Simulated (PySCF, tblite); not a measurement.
# C3H10GeOSi: geometry, infrared bands and NMR shifts

Aim: predict the infrared bands and NMR shifts of C3H10GeOSi (`CO[C@@H]1[CH2][GeH2][SiH2]1`).

Computed with tblite 0.8.0 and PySCF 2.14.0, with density-fitted response routines of our own, on a single molecule in the gas phase. Atoms are numbered from 0 throughout.

## 1. Starting geometry

16 atoms, charge 0, multiplicity 1; geometry from: force field or distance geometry start.

Bonds of the start (Å): C0–O1 1.42, O1–C2 1.40, C2–C3 1.54, C3–Ge4 1.96, Ge4–Si5 2.27, Si5–C2 1.88, C0–H6 1.12, C0–H7 1.10, C0–H8 1.12, C2–H9 1.12, C3–H10 1.12, C3–H11 1.11, Ge4–H12 1.55, Ge4–H13 1.55, Si5–H14 1.47, Si5–H15 1.46.

## 2. Relaxing the molecule with GFN2-xTB

The job: settings as JSON, then the geometry in Å.

```
{"job": {"kind": "relax", "xc": "GFN2-xTB", "basis": "xTB"}, "charge": 0, "multiplicity": 1}
C      2.420400     0.578800     0.085600
O      1.407900    -0.297900    -0.380500
C      0.165300     0.339700    -0.339900
C     -0.551000     0.169300     1.014000
Ge    -2.137400    -0.869600     0.531000
Si    -1.045600    -0.582100    -1.443700
H      2.549300     1.428800    -0.628800
H      3.379000     0.035300     0.147700
H      2.187900     0.963300     1.106500
H      0.181900     1.409700    -0.660700
H      0.065700    -0.417700     1.740100
H     -0.848300     1.138600     1.455400
H     -3.447200    -0.037900     0.633800
H     -2.085500    -2.327500     1.041800
H     -1.764800     0.314900    -2.363000
H     -0.485400    -1.836700    -1.950700
```

The run is started by

```console
> OMP_NUM_THREADS=1 python probes_run.py task.json out
```

The driver reads the jobs from task.json and runs them one after another.

What it wrote:

```text
step      E/eV     max force
  0    -521.81114    1.796
  1    -521.95628    0.897
  2    -522.05016    0.671
  3    -522.10937    0.674
  4    -522.18000    0.580
  5    -522.21994    0.541
  6    -522.25537    0.439
  7    -522.28433    0.360
  8    -522.30966    0.447
  9    -522.32970    0.353
 10    -522.34247    0.266
 11    -522.35042    0.274
 12    -522.35673    0.193
 13    -522.35995    0.118
 14    -522.36148    0.085
 15    -522.36280    0.094
 16    -522.36425    0.104
 17    -522.36542    0.084
 18    -522.36609    0.059
 19    -522.36651    0.062
 20    -522.36702    0.074
 21    -522.36766    0.072
 22    -522.36825    0.061
 23    -522.36870    0.054
 24    -522.36914    0.059
 25    -522.36970    0.076
 26    -522.37039    0.079
 27    -522.37105    0.061
 28    -522.37156    0.051
 29    -522.37202    0.057
 30    -522.37261    0.065
 31    -522.37342    0.101
 32    -522.37432    0.104
 33    -522.37516    0.076
 34    -522.37587    0.072
 35    -522.37642    0.057
 36    -522.37693    0.064
 37    -522.37745    0.055
 38    -522.37789    0.045
 39    -522.37819    0.042
 40    -522.37844    0.038
 41    -522.37870    0.049
 42    -522.37895    0.043
 43    -522.37915    0.041
 44    -522.37934    0.032
 45    -522.37954    0.034
 46    -522.37974    0.047
 47    -522.37997    0.052
 48    -522.38028    0.051
 49    -522.38067    0.044
 50    -522.38103    0.047
 51    -522.38130    0.043
 52    -522.38149    0.050
 53    -522.38169    0.047
 54    -522.38192    0.035
 55    -522.38220    0.043
 56    -522.38240    0.040
 57    -522.38259    0.032
 58    -522.38276    0.033
 59    -522.38291    0.025
 60    -522.38302    0.030
 61    -522.38315    0.029
 62    -522.38330    0.025
 63    -522.38344    0.022
 64    -522.38354    0.020
 65    -522.38360    0.024
 66    -522.38365    0.019
 67    -522.38369    0.018
 68    -522.38373    0.015
 69    -522.38376    0.014
 70    -522.38380    0.018
 71    -522.38387    0.027
 72    -522.38396    0.028
 73    -522.38402    0.021
 74    -522.38406    0.020
 75    -522.38410    0.019
 76    -522.38416    0.032
 77    -522.38424    0.042
 78    -522.38435    0.038
 79    -522.38446    0.029
 80    -522.38456    0.029
 81    -522.38468    0.038
 82    -522.38486    0.055
 83    -522.38509    0.054
 84    -522.38533    0.037
 85    -522.38561    0.043
 86    -522.38587    0.078
 87    -522.38635    0.098
 88    -522.38696    0.082
 89    -522.38753    0.041
 90    -522.38765    0.032
 91    -522.38777    0.038
 92    -522.38800    0.050
 93    -522.38829    0.065
 94    -522.38890    0.084
 95    -522.38962    0.085
 96    -522.39031    0.064
 97    -522.39061    0.089
 98    -522.39113    0.074
 99    -522.39154    0.065
100    -522.39276    0.053
101    -522.39315    0.052
102    -522.39362    0.054
103    -522.39405    0.055
104    -522.39462    0.049
105    -522.39537    0.055
106    -522.39585    0.060
107    -522.39632    0.058
108    -522.39692    0.056
109    -522.39778    0.058
110    -522.39858    0.059
111    -522.39917    0.059
112    -522.39958    0.039
113    -522.39994    0.042
114    -522.40030    0.038
115    -522.40057    0.033
116    -522.40073    0.039
117    -522.40090    0.029
118    -522.40119    0.030
119    -522.40139    0.021
120    -522.40150    0.020
121    -522.40158    0.017
122    -522.40166    0.018
123    -522.40174    0.015
124    -522.40179    0.012
125    -522.40181    0.009
```

The steps of the relaxation: (not every step is listed)

| step | energy from step 0 (eV) | largest force (eV/Å) |
| --- | --- | --- |
| 0 | 0.0000 | 1.7959 |
| 1 | -0.1451 | 0.8970 |
| 2 | -0.2390 | 0.6710 |
| 3 | -0.2982 | 0.6741 |
| 4 | -0.3689 | 0.5800 |
| 5 | -0.4088 | 0.5406 |
| 6 | -0.4442 | 0.4395 |
| 7 | -0.4732 | 0.3600 |
| 8 | -0.4985 | 0.4470 |
| 19 | -0.5554 | 0.0616 |
| 30 | -0.5615 | 0.0653 |
| 41 | -0.5676 | 0.0493 |
| 52 | -0.5703 | 0.0504 |
| 63 | -0.5723 | 0.0222 |
| 74 | -0.5729 | 0.0201 |
| 85 | -0.5745 | 0.0435 |
| 96 | -0.5792 | 0.0639 |
| 107 | -0.5852 | 0.0582 |
| 118 | -0.5901 | 0.0304 |
| 120 | -0.5904 | 0.0198 |
| 121 | -0.5904 | 0.0171 |
| 122 | -0.5905 | 0.0179 |
| 123 | -0.5906 | 0.0153 |
| 124 | -0.5906 | 0.0116 |
| 125 | -0.5907 | 0.0095 |

Close pairs (by a distance rule), those that changed most:

| bond | before (Å) | after (Å) | change (Å) |
| --- | --- | --- | --- |
| Ge4–Si5 | 2.275 | 2.363 | +0.089 |
| C2–Si5 | 1.880 | 1.927 | +0.047 |
| C3–Ge4 | 1.957 | 2.001 | +0.044 |
| Ge4–H12 | 1.555 | 1.517 | -0.038 |
| Ge4–H13 | 1.546 | 1.518 | -0.028 |
| C3–H10 | 1.119 | 1.092 | -0.027 |
| C0–H6 | 1.118 | 1.098 | -0.019 |
| C0–H8 | 1.115 | 1.096 | -0.019 |

The next job starts from the end point, and lists it.

## 3. Vibrational analysis with GFN2-xTB

The job: settings as JSON, then the geometry in Å.

```
{"job": {"kind": "ir", "xc": "GFN2-xTB", "basis": "xTB"}, "charge": 0, "multiplicity": 1}
C      2.381763     0.764303     0.112891
O      1.478218    -0.054513    -0.582423
C      0.117804     0.282099    -0.387949
C     -0.444347    -0.046162     1.017128
Ge    -2.246118    -0.725250     0.473538
Si    -1.014687    -0.765124    -1.543257
H      2.252641     1.818355    -0.167490
H      3.382034     0.434587    -0.164511
H      2.258501     0.672381     1.198221
H     -0.015931     1.358825    -0.587228
H      0.144783    -0.863414     1.439620
H     -0.373047     0.791144     1.711023
H     -3.311876     0.317229     0.753462
H     -2.695249    -1.882962     1.346616
H     -1.516737    -0.053565    -2.720549
H     -0.405350    -2.038991    -1.910503
```

What it wrote:

```text
mode    cm-1     km/mol
  1      63.6      0.49
  2     101.7      3.83
  3     172.4      2.95
  4     203.1      2.96
  5     259.8     12.57
  6     290.2     10.56
  7     335.0      6.09
  8     381.4      4.99
  9     391.9      3.78
 10     405.6      0.52
 11     489.1      9.19
 12     497.9    400.11
 13     528.5     26.54
 14     614.4     26.78
 15     651.9    279.93
 16     714.3     50.06
 17     749.4    274.53
 18     776.5     11.05
 19     855.9    233.99
 20     959.8     42.56
 21    1008.3     20.90
 22    1060.3     21.89
 23    1092.0     71.22
 24    1136.2      4.43
 25    1149.9      3.80
 26    1182.9      9.06
 27    1236.2      5.42
 28    1312.3     10.44
 29    1406.0      1.50
 30    1468.5      2.81
 31    1476.3      1.56
 32    1493.9      3.27
 33    1823.7    396.04
 34    1904.9    581.72
 35    2225.7    318.38
 36    2278.7    308.19
 37    2802.8     76.78
 38    2889.7     59.71
 39    2922.9     43.35
 40    2952.5     47.27
 41    2974.9     39.44
 42    3015.8     30.84
```

The strongest bands and the atoms that carry them (share of the mass-weighted mode):

| cm⁻¹ | km/mol | atoms |
| --- | --- | --- |
| 498 | 400.1 | H12 32 %, H13 23 %, H14 20 %, H15 14 % |
| 652 | 279.9 | C3 20 %, H13 18 %, H15 18 %, H14 16 % |
| 749 | 274.5 | H15 39 %, H14 39 % |
| 856 | 234.0 | H12 49 %, H13 47 % |
| 1824 | 396.0 | H13 58 %, H12 41 % |
| 1905 | 581.7 | H12 58 %, H13 40 % |
| 2226 | 318.4 | H14 96 % |
| 2279 | 308.2 | H15 96 % |

## 4. Nuclear shieldings: PBE0/pcSseg-1

Same as in step 3 but for these lines:

```diff
@@ -1,2 +1,2 @@
-{"job": {"kind": "ir", "xc": "GFN2-xTB", "basis": "xTB"}, "charge": 0, "multiplicity": 1}
+{"job": {"kind": "nmr", "xc": "PBE0", "basis": "pcSseg-1"}, "charge": 0, "multiplicity": 1}
 C      2.381763     0.764303     0.112891
```

Method: GIAO PBE0/pcSseg-1 NMR shielding, non-relativistic, gas phase.

What it wrote:

```text
coarse grid: 59272 points
cycle   1  E = -2561.0450653360  dE = -1.306e-01  |g| = 9.924e-01  |ddm| = 3.637e+00
cycle   2  E = -2560.9467942701  dE =  9.827e-02  |g| = 1.176e+00  |ddm| = 1.490e+00
cycle   3  E = -2561.1384242965  dE = -1.916e-01  |g| = 1.858e-01  |ddm| = 1.095e+00
cycle   4  E = -2561.1443868303  dE = -5.963e-03  |g| = 6.046e-02  |ddm| = 1.726e-01
cycle   5  E = -2561.1448335112  dE = -4.467e-04  |g| = 1.204e-02  |ddm| = 4.699e-02
cycle   6  E = -2561.1448638642  dE = -3.035e-05  |g| = 3.511e-03  |ddm| = 1.432e-02
cycle   7  E = -2561.1448667362  dE = -2.872e-06  |g| = 9.838e-04  |ddm| = 4.227e-03
final grid: 123520 points
cycle   8  E = -2561.1448821164  dE =  1.113e-07  |g| = 1.322e-03  |ddm| = 3.090e-03
cycle   9  E = -2561.1448816716  dE =  4.449e-07  |g| = 1.910e-03  |ddm| = 3.350e-03
cycle  10  E = -2561.1448825497  dE = -8.782e-07  |g| = 1.188e-04  |ddm| = 1.913e-03
cycle  11  E = -2561.1448825528  dE = -3.064e-09  |g| = 3.098e-05  |ddm| = 1.321e-04
cycle  12  E = -2561.1448825529  dE = -1.246e-10  |g| = 3.536e-06  |ddm| = 2.223e-05
converged SCF energy = -2561.1448825529

GIAO shielding tensors (ppm)
atom      isotropic    diamagn.    paramagn.     s11        s22        s33       span
  0 C      128.116     244.923    -116.807     89.626    111.323    183.398     93.772
  1 O      280.971     396.458    -115.487    244.660    274.058    324.194     79.534
  2 C      110.132     249.209    -139.077     74.943     92.177    163.276     88.333
  3 C      162.397     252.080     -89.683    139.449    157.008    190.735     51.286
  4 Ge    1606.130    2758.657   -1152.527   1477.545   1639.978   1700.867    223.322
  5 Si     382.947     879.923    -496.976    322.952    368.205    457.685    134.733
  6 H       28.902      29.422      -0.520     25.208     26.329     35.170      9.962
  7 H       28.034      28.456      -0.422     23.870     25.546     34.687     10.817
  8 H       28.135      30.262      -2.127     23.945     26.564     33.897      9.952
  9 H       27.814      32.648      -4.834     24.868     29.206     29.366      4.498
 10 H       29.911      32.255      -2.344     25.568     29.659     34.507      8.939
 11 H       29.321      32.054      -2.733     23.866     28.102     35.995     12.129
 12 H       27.634      29.703      -2.069     21.314     22.692     38.897     17.583
 13 H       27.491      29.254      -1.762     20.897     22.275     39.302     18.405
 14 H       26.794      28.451      -1.657     23.098     24.509     32.775      9.677
 15 H       26.905      28.648      -1.743     23.947     25.241     31.527      7.580
```

Wall time 88 s (1 thread of Intel Xeon at 2.50GHz, shared host); peak memory 0.97 GiB.

The references, computed at this level on geometries of the same kind, shield at (ppm): 1H TMS 31.72, 13C TMS 186.9, 29Si TMS 349.2, 17O H2O 336.1, 73Ge GeMe4 1331. Their shielding less the atom's gives the shift. The references are single molecules in the gas phase, so shifts against H2O, NH3, PH3, H3PO4 or CFCl3 are not on the usual liquid scales and can be off by tens of ppm. Atoms listed in one row are averaged.

| atoms | environment | σ (ppm) | δ (ppm) |
| --- | --- | --- | --- |
| C2 | sp3 CH bonded to O and Si | 110.1 | 76.8 |
| C0 | methyl carbon bonded to O | 128.1 | 58.8 |
| C3 | sp3 CH2 bonded to Ge | 162.4 | 24.5 |
| H14 | hydrogen on a silicon bonded to C, Ge, in a 4-membered ring | 26.79 | 4.92 |
| H15 | hydrogen on a silicon bonded to C, Ge, in a 4-membered ring | 26.90 | 4.81 |
| H13 | hydrogen on a germanium bonded to C, Si, in a 4-membered ring | 27.49 | 4.23 |
| H12 | hydrogen on a germanium bonded to C, Si, in a 4-membered ring | 27.63 | 4.08 |
| H9 | hydrogen on an sp3 CH bonded to O and Si | 27.81 | 3.90 |
| H6, H7, H8 | hydrogen on a methyl carbon bonded to O | 28.36 | 3.36 |
| H11 | hydrogen on an sp3 CH2 bonded to Ge | 29.32 | 2.40 |
| H10 | hydrogen on an sp3 CH2 bonded to Ge | 29.91 | 1.81 |
| O1 | ether oxygen | 281.0 | 55.1 |
| Ge4 | germanium bonded to C, Si, 2 H, in a 4-membered ring | 1606 | -275 |
| Si5 | silicon bonded to C, Ge, 2 H, in a 4-membered ring | 382.9 | -33.8 |

The run also stored atomic charges by several schemes (e):

| atoms | Mulliken | IAO | Hirshfeld | ESP fit |
| --- | --- | --- | --- | --- |
| C0 | -0.02 | -0.20 | -0.04 | -0.09 |
| O1 | -0.51 | -0.39 | -0.15 | -0.37 |
| C2 | -0.19 | -0.16 | -0.04 | 0.20 |
| C3 | -0.42 | -0.52 | -0.17 | -0.37 |
| Ge4 | -0.03 | 0.30 | 0.22 | 0.05 |
| Si5 | 0.57 | 0.49 | 0.26 | 0.16 |

Mayer bond orders: C0–O1 0.94, O1–C2 0.89, C2–C3 0.97, C3–Ge4 0.94, Ge4–Si5 0.90, Si5–C2 0.86.

Ring of atoms C2, C3, Ge4, Si5: NICS(0) -0.9, NICS(1) -1.8, NICS(1)zz 5.4 ppm (means of both faces).

## 5. Summary of results

| quantity | value |
| --- | --- |
| strongest single infrared mode (GFN2-xTB) | 1905 cm⁻¹, 582 km/mol |
| zero-point energy (GFN2-xTB) | 71.8 kcal/mol |
| 13C shifts against TMS (PBE0/pcSseg-1) | 76.8, 58.8, 24.5 ppm |
| 1H shifts against TMS (PBE0/pcSseg-1, means over atoms taken as alike) | 4.92, 4.81, 4.23, 4.08, 3.90, 3.36, 2.40, 1.81 ppm |
| 17O shifts against H2O (PBE0/pcSseg-1) | 55.1 ppm |
| 73Ge shifts against GeMe4 (PBE0/pcSseg-1) | -275 ppm |
| 29Si shifts against TMS (PBE0/pcSseg-1) | -33.8 ppm |

The optimisation took 125 steps and gained 0.591 eV; among the close pairs (by a distance rule), Ge4–Si5 changed most, from 2.275 to 2.363 Å. All 42 modes are real, so the xTB geometry is a minimum. The strongest single mode, at 1905 cm⁻¹, moves mainly H12 and H13. GFN2-xTB is a fitted tight-binding method: band positions and strengths are rough. Its intensities can rank the bands wrongly. C2 (sp3 CH bonded to O and Si) lies farthest downfield among carbon, at 76.8 ppm; pulled downfield by the heteroatom. At PBE0/pcSseg-1: The widest tensor belongs to Ge4: span 223 ppm, with a paramagnetic part of -1153 ppm. Spin-orbit coupling is left out, which matters for shieldings and couplings at and beside the heavy atoms.
